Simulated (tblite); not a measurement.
# GeHOF2 (SMILES [O][GeH]([F])[F]): GFN2-xTB

Aim: the electronic atomisation energy of GeHOF2 at GFN2-xTB, from 5 runs. 

The results are computed with tblite 0.8.0.

## 1. The system as given

GeHOF2 has 5 atoms, charge 0, and is taken as a doublet. As SMILES, `[O][GeH]([F])[F]`. Geometry: optimised at GFN2-xTB.

Bond lengths: O1–Ge2 1.599 Å, Ge2–F3 1.712 Å, Ge2–F4 1.712 Å, Ge2–H5 1.571 Å. Angles: O1–Ge2–F3 123.4°, O1–Ge2–F4 123.4°, F3–Ge2–F4 101.6°, O1–Ge2–H5 101.1°, F3–Ge2–H5 101.4°, F4–Ge2–H5 101.4°.

## 2. Vibrational wavenumbers at GFN2-xTB

molecule.xyz reads:

```xyz
5

O     -0.065720    -0.702327     1.568495
Ge    -0.093815    -0.046906     0.110014
F     -0.609099     1.557320    -0.192818
F     -0.673160    -0.862666    -1.279062
H      1.441805     0.054589    -0.206630
```

calc.py reads:

```python
"""GFN2-xTB harmonic vibrations"""
import json
import numpy as np
from tblite.interface import Calculator
from tblite.interface import symbols_to_numbers
from ase.data import atomic_masses

symbols = list(map(str, np.loadtxt("molecule.xyz", skiprows=2, usecols=0, dtype=str, ndmin=1)))
numbers = np.array(symbols_to_numbers(symbols))
positions = np.loadtxt("molecule.xyz", skiprows=2, usecols=(1, 2, 3), ndmin=2) / 0.5291772

xtb = Calculator("GFN2-xTB", numbers, positions, charge=0, uhf=1)
xtb.set("verbosity", 0)
xtb.set("accuracy", 0.01)
xtb.add("spin-polarization", 1.0)
res = xtb.singlepoint()
h = 0.005  # bohr
n = positions.size
H, D = np.zeros((n, n)), np.zeros((n, 3))
for a in range(n):
    g, d = [], []
    for sign in (1, -1):
        x = positions.ravel().copy()
        x[a] += sign * h
        xtb.update(x.reshape(-1, 3))
        y = xtb.singlepoint()
        g.append(y.get('gradient').ravel())
        d.append(y.get('dipole'))
    H[a], D[a] = (g[0] - g[1]) / (2 * h), (d[0] - d[1]) / (2 * h)
mass = np.repeat(atomic_masses[numbers], 3)
H = (H + H.T) / 2 / np.sqrt(np.outer(mass, mass))
# project out translations and rotations
com = positions - atomic_masses[numbers] @ positions / atomic_masses[numbers].sum()
T = [np.tile(v, len(numbers)) for v in np.eye(3)] + [np.cross(com, v).ravel() for v in np.eye(3)]
U, sv, _ = np.linalg.svd((np.array(T) * np.sqrt(mass)).T)
Q = U[:, (sv > 1e-3 * sv.max()).sum():]
w, V = np.linalg.eigh(Q.T @ H @ Q)
freq = np.sign(w) * np.sqrt(np.abs(w)) * 5140.487
inten = (((Q @ V).T / np.sqrt(mass)) @ D) ** 2
inten = inten.sum(axis=1) * 974.88
print(f"E = {res.get('energy'):.8f} Eh, max gradient {np.abs(res.get('gradient')).max():.2e} Eh/bohr")
print("mode   frequency/cm^-1   IR/(km/mol)")
for i, (v, s) in enumerate(zip(freq, inten), 1):
    print(f"{i:4d} {v:14.2f} {s:14.3f}")
zpe = freq[freq > 0].sum() / 2 / 219474.63
print(f"imaginary modes: {(freq < -10).sum()}, zero-point energy {zpe:.6f} Eh = {zpe * 627.5095:.4f} kcal/mol")
out = {k: np.asarray(res.get(k)).tolist() for k in ("energy", "gradient", "charges", "dipole", "orbital-energies", "orbital-occupations")}
out.update(symbols=symbols, positions=(positions * 0.529177210903).tolist(), frequencies=freq.tolist(), intensities=inten.tolist(), zpe=zpe)
json.dump(out, open("results.json", "w"))
```

On the command line:

```
$ python calc.py
```

The log of the run:

```text
E = -15.96866611 Eh, max gradient 2.56e-05 Eh/bohr
mode   frequency/cm^-1   IR/(km/mol)
   1         165.77         40.524
   2         186.73         22.622
   3         194.13         45.542
   4         380.39          4.145
   5         383.20         20.774
   6         488.46         57.853
   7         515.89        102.811
   8         824.25         35.611
   9        1270.04        135.722
imaginary modes: 0, zero-point energy 0.010044 Eh = 6.3028 kcal/mol
```

It took 0.67 s on 1 thread of Intel Xeon at 2.70GHz, shared host.

## 3. The F atom: the energy at GFN2-xTB

molecule.xyz reads:

```xyz
1
start geometry
F      0.000000     0.000000     0.000000
```

script.py reads:

```python
import json
import numpy as np
from tblite.interface import Calculator
from tblite.interface import symbols_to_numbers

symbols = list(map(str, np.loadtxt("molecule.xyz", skiprows=2, usecols=0, dtype=str, ndmin=1)))
numbers = np.array(symbols_to_numbers(symbols))
positions = np.loadtxt("molecule.xyz", skiprows=2, usecols=(1, 2, 3), ndmin=2) / 0.5291772

xtb = Calculator("GFN2-xTB", numbers, positions, charge=0, uhf=1)
xtb.set("accuracy", 0.1)
xtb.add("spin-polarization", 1.0)
result = xtb.singlepoint()

print(f"Energy: {result.get('energy'):.8f} Eh")
eps = np.atleast_2d(result.get("orbital-energies")) * 27.211386
occ = np.atleast_2d(result.get("orbital-occupations"))
filled = occ.sum(axis=0) if eps.shape[0] == 1 else occ[0]
homo = np.nonzero(filled > 0.5)[0].max()
print(f"HOMO {eps[0, homo]:.4f} eV")
if homo + 1 < eps.shape[1]:
    print(f"LUMO {eps[0, homo + 1]:.4f} eV, gap {eps[0, homo + 1] - eps[0, homo]:.4f} eV")
mu = result.get("dipole") * 2.541746
print(f"dipole: {np.linalg.norm(mu):.4f} D, components " + " ".join(f"{c:.4f}" for c in mu))
q = result.get("charges")
print("Charges:", " ".join(f"{s}{i + 1}={c:+.4f}" for i, (s, c) in enumerate(zip(symbols, q))))
out = {k: np.asarray(result.get(k)).tolist() for k in ("energy", "gradient", "charges", "dipole", "orbital-energies", "orbital-occupations")}
out.update(symbols=symbols, positions=(positions * 0.529177210903).tolist())
json.dump(out, open("results.json", "w"))
```

Run the same way, it converges to -4.63430 Eh (log not shown).

## 4. The Ge atom: the energy at GFN2-xTB

input.xyz reads:

```xyz
1

Ge     0.000000     0.000000     0.000000
```

run.py reads:

```python
import json
import numpy as np
from ase.io import read
from tblite.ase import TBLite
from ase.units import kcal, mol as mol_
from ase.units import Debye

molecule = read("input.xyz")
start = molecule.get_positions()

molecule.calc = TBLite(
    method="GFN2-xTB",
    multiplicity=3,
    accuracy=0.1,
    spin_polarization=1.0,
    verbosity=0,
)
print(f"Potential energy: {molecule.get_potential_energy() / (kcal / mol_):.6f} kcal/mol")
print(f"Dipole: {np.linalg.norm(molecule.get_dipole_moment()) / Debye:.4f} D")
for a, q in zip(molecule, molecule.get_charges()):
    print(f"{a.symbol}{a.index + 1} {q:+.4f}")
json.dump(dict(energy=molecule.get_potential_energy(), forces=molecule.get_forces().tolist(), dipole=molecule.get_dipole_moment().tolist(), charges=molecule.get_charges().tolist(),
               symbols=molecule.get_chemical_symbols(), start=start.tolist(), final=molecule.positions.tolist()), open("results.json", "w"))
```

Run the same way, it converges to -1.83519 Eh (log not shown).

## 5. The H atom: the energy at GFN2-xTB

molecule.xyz reads:

```xyz
1

H      0.000000     0.000000     0.000000
```

xtb_job.py reads:

```python
# GFN2-xTB single point
import json
import numpy as np
from tblite.interface import Calculator
from tblite.interface import symbols_to_numbers

symbols = list(map(str, np.loadtxt("molecule.xyz", skiprows=2, usecols=0, dtype=str, ndmin=1)))
numbers = np.array(symbols_to_numbers(symbols))
positions = np.loadtxt("molecule.xyz", skiprows=2, usecols=(1, 2, 3), ndmin=2) / 0.5291772

xtb = Calculator("GFN2-xTB", numbers, positions, charge=0, uhf=1)
xtb.set("verbosity", 0)
xtb.set("accuracy", 0.1)
xtb.add("spin-polarization", 1.0)
res = xtb.singlepoint()

print(f"E(total): {res.get('energy') * 627.5095:.8f} kcal/mol")
eps = np.atleast_2d(res.get("orbital-energies")) * 27.211386
occ = np.atleast_2d(res.get("orbital-occupations"))
filled = occ.sum(axis=0) if eps.shape[0] == 1 else occ[0]
homo = np.nonzero(filled > 0.5)[0].max()
print(f"HOMO {eps[0, homo]:.4f} eV")
if homo + 1 < eps.shape[1]:
    print(f"LUMO {eps[0, homo + 1]:.4f} eV, gap {eps[0, homo + 1] - eps[0, homo]:.4f} eV")
mu = res.get("dipole") * 2.541746
print(f"Dipole moment: {np.linalg.norm(mu):.4f} D, components " + " ".join(f"{c:.4f}" for c in mu))
q = res.get("charges")
print("Charges:", " ".join(f"{s}{i + 1}={c:+.4f}" for i, (s, c) in enumerate(zip(symbols, q))))
out = {k: np.asarray(res.get(k)).tolist() for k in ("energy", "gradient", "charges", "dipole", "orbital-energies", "orbital-occupations")}
out.update(symbols=symbols, positions=(positions * 0.529177210903).tolist())
json.dump(out, open("results.json", "w"))
```

On the command line:

```
$ python xtb_job.py
```

The log of the run:

```text
E(total): -269.38685642 kcal/mol
HOMO -12.6562 eV
Dipole moment: 0.0000 D, components 0.0000 0.0000 0.0000
Charges: H1=+0.0000
```

It took 0.26 s on 1 thread of Intel Xeon at 2.70GHz, shared host.

## 6. The O atom: the energy at GFN2-xTB

calc.py reads:

```python
import json
import numpy as np
from ase import Atoms
from ase.units import Bohr
from tblite.ase import TBLite
from ase.units import kcal, mol as mol_
from ase.units import Debye

mol = Atoms(["O"], positions=Bohr * np.array([
    [0.000000, 0.000000, 0.000000],
]))
start = mol.get_positions()

mol.calc = TBLite(
    method="GFN2-xTB",
    charge=0,
    multiplicity=3,
    accuracy=0.1,
    spin_polarization=1.0,
    verbosity=0,
)
print(f"E: {mol.get_potential_energy() / (kcal / mol_):.6f} kcal/mol")
print(f"Dipole: {np.linalg.norm(mol.get_dipole_moment()) / Debye:.4f} D")
print("Charges:", np.round(mol.get_charges(), 4))
json.dump(dict(energy=mol.get_potential_energy(), forces=mol.get_forces().tolist(), dipole=mol.get_dipole_moment().tolist(), charges=mol.get_charges().tolist(),
               symbols=mol.get_chemical_symbols(), start=start.tolist(), final=mol.positions.tolist()), open("results.json", "w"))
```

Run the same way, it converges to -3.82331 Eh (log not shown).

## 7. Summary of results

At GFN2-xTB:

```
                             quantity         value
               molecule: total energy  -15.96867 Eh
              molecule: dipole moment        2.74 D
       molecule: HOMO energy (α spin)     -13.82 eV
       molecule: LUMO energy (α spin)      -5.82 eV
   molecule: largest force on an atom    0.001 eV/Å
 molecule: lowest harmonic wavenumber      166 cm⁻¹
molecule: highest harmonic wavenumber     1270 cm⁻¹
          molecule: zero-point energy   26.4 kJ/mol
                 F atom: total energy   -4.63430 Eh
                F atom: dipole moment        0.00 D
         F atom: HOMO energy (α spin)     -16.56 eV
     F atom: largest force on an atom    0.000 eV/Å
                Ge atom: total energy   -1.83519 Eh
               Ge atom: dipole moment        0.00 D
    Ge atom: largest force on an atom    0.000 eV/Å
                 H atom: total energy   -0.42930 Eh
                H atom: dipole moment        0.00 D
         H atom: HOMO energy (α spin)     -12.66 eV
     H atom: largest force on an atom    0.000 eV/Å
                 O atom: total energy   -3.82331 Eh
                O atom: dipole moment        0.00 D
     O atom: largest force on an atom    0.000 eV/Å
        electronic atomisation energy     16.661 eV
```

Taking the molecule apart into free atoms costs 16.66 eV (384 kcal/mol), before zero-point energy and without spin-orbit coupling. Tight-binding and semi-empirical models aren't fitted to free atoms, so this value can be far from the true one. All 9 modes are real, so the shape is a minimum at this level.
